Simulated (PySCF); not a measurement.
# AsBF2H4: NMR shifts at several levels of theory, part 2 of 2

PySCF 2.14.0. Atoms count from 0. Earlier steps stand in the parts before.

## Step 10: Shielding tensors: LC-wPBE/pcSseg-2

What the job is given:

```
{"job": {"kind": "nmr", "xc": "LC-wPBE", "basis": "pcSseg-2", "pop": false}, "charge": 0, "multiplicity": 1}
F     -1.518750     0.929368     0.864180
B     -1.861115     0.032037    -0.038041
F     -1.942064    -1.221265     0.351537
As     1.344944    -0.077028    -0.323316
H     -2.162050     0.360932    -1.153192
H      2.658280    -0.602558    -0.884996
H      1.951894     1.256478     0.086188
H      1.584029    -0.697069     1.045323
```

Level: GIAO LC-wPBE/pcSseg-2 NMR shielding, non-relativistic, gas phase.

What it wrote:

```text
coarse grid: 33000 points
cycle   1  E = -2462.5218701712  dE = -8.321e-01  |g| = 1.183e+00  |ddm| = 1.782e+00
cycle   2  E = -2462.5316750674  dE = -9.805e-03  |g| = 1.107e+00  |ddm| = 5.918e-01
cycle   3  E = -2462.6314867469  dE = -9.981e-02  |g| = 9.916e-02  |ddm| = 3.018e-01
cycle   4  E = -2462.6327660950  dE = -1.279e-03  |g| = 1.496e-02  |ddm| = 4.679e-02
cycle   5  E = -2462.6328397818  dE = -7.369e-05  |g| = 7.657e-03  |ddm| = 1.633e-02
cycle   6  E = -2462.6328489791  dE = -9.197e-06  |g| = 2.621e-03  |ddm| = 5.610e-03
final grid: 68984 points
cycle   7  E = -2462.6326743954  dE = -7.497e-07  |g| = 2.699e-03  |ddm| = 2.569e-03
cycle   8  E = -2462.6326745691  dE = -1.737e-07  |g| = 2.913e-03  |ddm| = 1.500e-03
cycle   9  E = -2462.6326750999  dE = -5.308e-07  |g| = 9.361e-05  |ddm| = 6.914e-04
cycle  10  E = -2462.6326751072  dE = -7.319e-09  |g| = 3.786e-05  |ddm| = 2.329e-04
cycle  11  E = -2462.6326751079  dE = -7.562e-10  |g| = 1.549e-05  |ddm| = 8.839e-05
converged SCF energy = -2462.6326751079

GIAO shielding tensors (ppm)
atom      isotropic    diamagn.    paramagn.     s11        s22        s33       span
  0 F      243.477     467.709    -224.232     70.497    282.840    377.093    306.596
  1 B       75.633     193.780    -118.146     62.760     76.681     87.460     24.700
  2 F      244.315     466.575    -222.260     68.114    288.672    376.159    308.045
  3 As    1879.009    2877.219    -998.209   1811.625   1908.463   1916.941    105.316
  4 H       26.669      28.132      -1.463     24.744     25.450     29.812      5.068
  5 H       28.717      28.487       0.230     21.962     22.915     41.275     19.313
  6 H       28.754      29.311      -0.557     22.112     23.537     40.614     18.502
  7 H       28.753      29.673      -0.919     22.493     23.613     40.155     17.662
```

Run time: 30 s. Hardware: 1 thread of Arm Neoverse V2, shared host; peak memory 1 GiB.

In short: δ F0 -39.8, F2 -40.7, B1 23.3, As3 29, H4 4.65, H5 2.60 ppm.

## Step 11: NMR shieldings: PBE0/STO-3G

The job, as its differences from that of step 10:

```diff
@@ -1,2 +1,2 @@
-{"job": {"kind": "nmr", "xc": "LC-wPBE", "basis": "pcSseg-2", "pop": false}, "charge": 0, "multiplicity": 1}
+{"job": {"kind": "nmr", "xc": "PBE0", "basis": "STO-3G", "pop": true}, "charge": 0, "multiplicity": 1}
 F     -1.518750     0.929368     0.864180
```

Method: GIAO PBE0/STO-3G NMR shielding, non-relativistic, gas phase.

What it wrote:

```text
coarse grid: 33000 points
cycle   1  E = -2433.8303542883  dE = -2.585e+00  |g| = 6.364e-01  |ddm| = 3.080e+00
cycle   2  E = -2433.8885420069  dE = -5.819e-02  |g| = 5.706e-01  |ddm| = 1.790e+00
cycle   3  E = -2433.9975556778  dE = -1.090e-01  |g| = 7.011e-02  |ddm| = 7.889e-01
cycle   4  E = -2433.9994370529  dE = -1.881e-03  |g| = 9.396e-03  |ddm| = 1.245e-01
cycle   5  E = -2433.9994719471  dE = -3.489e-05  |g| = 2.115e-03  |ddm| = 1.613e-02
cycle   6  E = -2433.9994733887  dE = -1.442e-06  |g| = 4.778e-04  |ddm| = 3.462e-03
final grid: 68984 points
cycle   7  E = -2433.9995226648  dE =  4.051e-08  |g| = 6.163e-04  |ddm| = 1.531e-03
cycle   8  E = -2433.9995225867  dE =  7.812e-08  |g| = 7.804e-04  |ddm| = 1.887e-03
cycle   9  E = -2433.9995227944  dE = -2.077e-07  |g| = 1.790e-05  |ddm| = 1.058e-03
cycle  10  E = -2433.9995227945  dE = -1.237e-10  |g| = 1.834e-06  |ddm| = 2.647e-05
converged SCF energy = -2433.9995227945

GIAO shielding tensors (ppm)
atom      isotropic    diamagn.    paramagn.     s11        s22        s33       span
  0 F      290.908     455.013    -164.105    101.568    200.181    570.975    469.407
  1 B      110.636     203.669     -93.033     94.017    112.135    125.755     31.739
  2 F      289.837     454.016    -164.179    100.963    198.826    569.720    468.757
  3 As    2468.899    2853.219    -384.319   2456.705   2472.729   2477.263     20.558
  4 H       28.324      30.753      -2.429     25.895     28.119     30.957      5.062
  5 H       31.667      30.989       0.678     24.921     26.182     43.897     18.976
  6 H       31.711      31.815      -0.105     25.047     26.630     43.455     18.409
  7 H       31.723      32.314      -0.591     25.405     26.637     43.126     17.721
```

Run time: 2.4 s. Hardware: 1 thread of Arm Neoverse V2, shared host; peak memory 0.54 GiB.

In short: δ F2 14.6, F0 13.5, B1 18.1, As3 -7, H4 4.28, H5 0.94 ppm.

## Step 12: NMR shieldings: PBE0/6-31G

The job, as its differences from that of step 11:

```diff
@@ -1,2 +1,2 @@
-{"job": {"kind": "nmr", "xc": "PBE0", "basis": "STO-3G", "pop": true}, "charge": 0, "multiplicity": 1}
+{"job": {"kind": "nmr", "xc": "PBE0", "basis": "6-31G", "pop": true}, "charge": 0, "multiplicity": 1}
 F     -1.518750     0.929368     0.864180
```

Method: GIAO PBE0/6-31G NMR shielding, non-relativistic, gas phase.

What it wrote:

```text
coarse grid: 33000 points
cycle   1  E = -2461.8910616616  dE = -5.840e-01  |g| = 6.404e-01  |ddm| = 2.412e+00
cycle   2  E = -2461.8268554299  dE =  6.421e-02  |g| = 9.271e-01  |ddm| = 1.051e+00
cycle   3  E = -2461.9650053506  dE = -1.381e-01  |g| = 3.940e-02  |ddm| = 5.853e-01
cycle   4  E = -2461.9653039547  dE = -2.986e-04  |g| = 1.573e-02  |ddm| = 5.944e-02
cycle   5  E = -2461.9653402000  dE = -3.625e-05  |g| = 1.677e-03  |ddm| = 1.403e-02
cycle   6  E = -2461.9653409458  dE = -7.458e-07  |g| = 8.035e-04  |ddm| = 2.857e-03
final grid: 68984 points
cycle   7  E = -2461.9652299234  dE =  1.147e-07  |g| = 1.226e-03  |ddm| = 1.563e-03
cycle   8  E = -2461.9652295995  dE =  3.239e-07  |g| = 1.890e-03  |ddm| = 1.961e-03
cycle   9  E = -2461.9652301725  dE = -5.730e-07  |g| = 6.402e-05  |ddm| = 1.137e-03
cycle  10  E = -2461.9652301737  dE = -1.156e-09  |g| = 6.787e-06  |ddm| = 8.465e-05
cycle  11  E = -2461.9652301737  dE = -4.547e-12  |g| = 7.939e-07  |ddm| = 8.276e-06
converged SCF energy = -2461.9652301737

GIAO shielding tensors (ppm)
atom      isotropic    diamagn.    paramagn.     s11        s22        s33       span
  0 F      236.784     471.560    -234.776     50.530    276.040    383.781    333.250
  1 B       92.198     193.688    -101.490     79.433     93.385    103.775     24.341
  2 F      230.887     470.334    -239.447     37.459    272.307    382.897    345.438
  3 As    2056.515    2873.122    -816.607   2010.424   2074.273   2084.849     74.426
  4 H       27.394      27.809      -0.415     24.707     26.829     30.646      5.939
  5 H       29.881      29.318       0.563     23.103     24.259     42.281     19.178
  6 H       29.942      29.729       0.213     23.230     24.757     41.840     18.610
  7 H       29.835      29.984      -0.148     23.586     24.766     41.155     17.568
```

Wall time 4.2 s (1 thread of Arm Neoverse V2, shared host); peak memory 0.54 GiB.

This run: δ F2 -53.5, F0 -59.4, B1 21.0, As3 19, H4 5.22, H7 2.78 ppm.

## Step 13: Run by run: NMR shifts

Shifts (ppm) of some atoms, chosen among heavy atoms and hydrogens apart, with basis size and wall time:

```csv
run,H5,H7,H6,F0,F2,B1,As3,functions,time
PBE0/pcSseg-2,2.58,2.54,2.54,-61.5,-62.7,22.2,34,227,19 s
mPW1PW91/pcSseg-2,2.58,2.55,2.54,-61.6,-62.9,22.2,34,227,18 s
WP04/pcSseg-2,2.29,2.28,2.26,-78.7,-79.7,21.8,30,227,18 s
B97-2/pcSseg-2,2.57,2.54,2.53,-67.7,-68.9,21.1,34,227,18 s
BHandHLYP/pcSseg-2,2.59,2.56,2.55,-55.6,-56.5,22.8,31,227,18 s
CAM-B3LYP/pcSseg-2,2.57,2.52,2.52,-52.9,-53.8,23.0,32,227,26 s
wB97X-D/pcSseg-2,2.57,2.52,2.52,-59.6,-60.6,21.5,30,227,25 s
LC-wPBE/pcSseg-2,2.60,2.56,2.56,-39.8,-40.7,23.3,29,227,30 s
PBE0/STO-3G,0.94,0.88,0.89,13.5,14.6,18.1,-7,37,2.4 s
PBE0/6-31G,2.73,2.78,2.67,-59.4,-53.5,21.0,19,62,4.2 s
```

## Step 14: Outcome

The summary covers parts 1 to 2.

| quantity | value |
| --- | --- |
| point group | C1 |
| rotational constants (main isotopes) | 8.61, 1.53, 1.37 GHz |
| ¹H shifts against TMS (PBE0/pcSseg-2) | 4.65, 2.58, 2.54, 2.54 ppm |
| ¹⁹F shifts against CFCl3 (PBE0/pcSseg-2) | -61.5, -62.7 ppm |
| ¹¹B shifts against BF3·OEt2 (PBE0/pcSseg-2) | 22.2 ppm |
| ⁷⁵As shifts against AsH3 (PBE0/pcSseg-2) | 34 ppm |
| range of the shift of F2 | -79.7 to 14.6 ppm |
| property runs in this session | 10, of which 0 failed and 1 gave unsound results |

What this shows: Single values in the summary come from the first run of each kind that ended normally (PBE0/pcSseg-2), which need not be the best level. Over 11 steps the energy fell by 0.168 eV; of the close pairs, B1–As3 changed most, 2.832 to 3.221 Å. No frequency check was run at this level, so the end point may be a saddle. The structure rearranged or came apart on optimisation; the results belong to the end geometry, not to the formula as drawn. Shifts at one fixed geometry are not the observed spectrum, which averages over the motion. In ppm, F2 moves most: its shift spreads over 94.3 ppm, from -79.7 (WP04/pcSseg-2) to 14.6 (PBE0/STO-3G). A minimal basis is unusable for shieldings, so that end is no result. Spin-orbit coupling is left out, which matters for shieldings and couplings at and beside the heavy atoms.
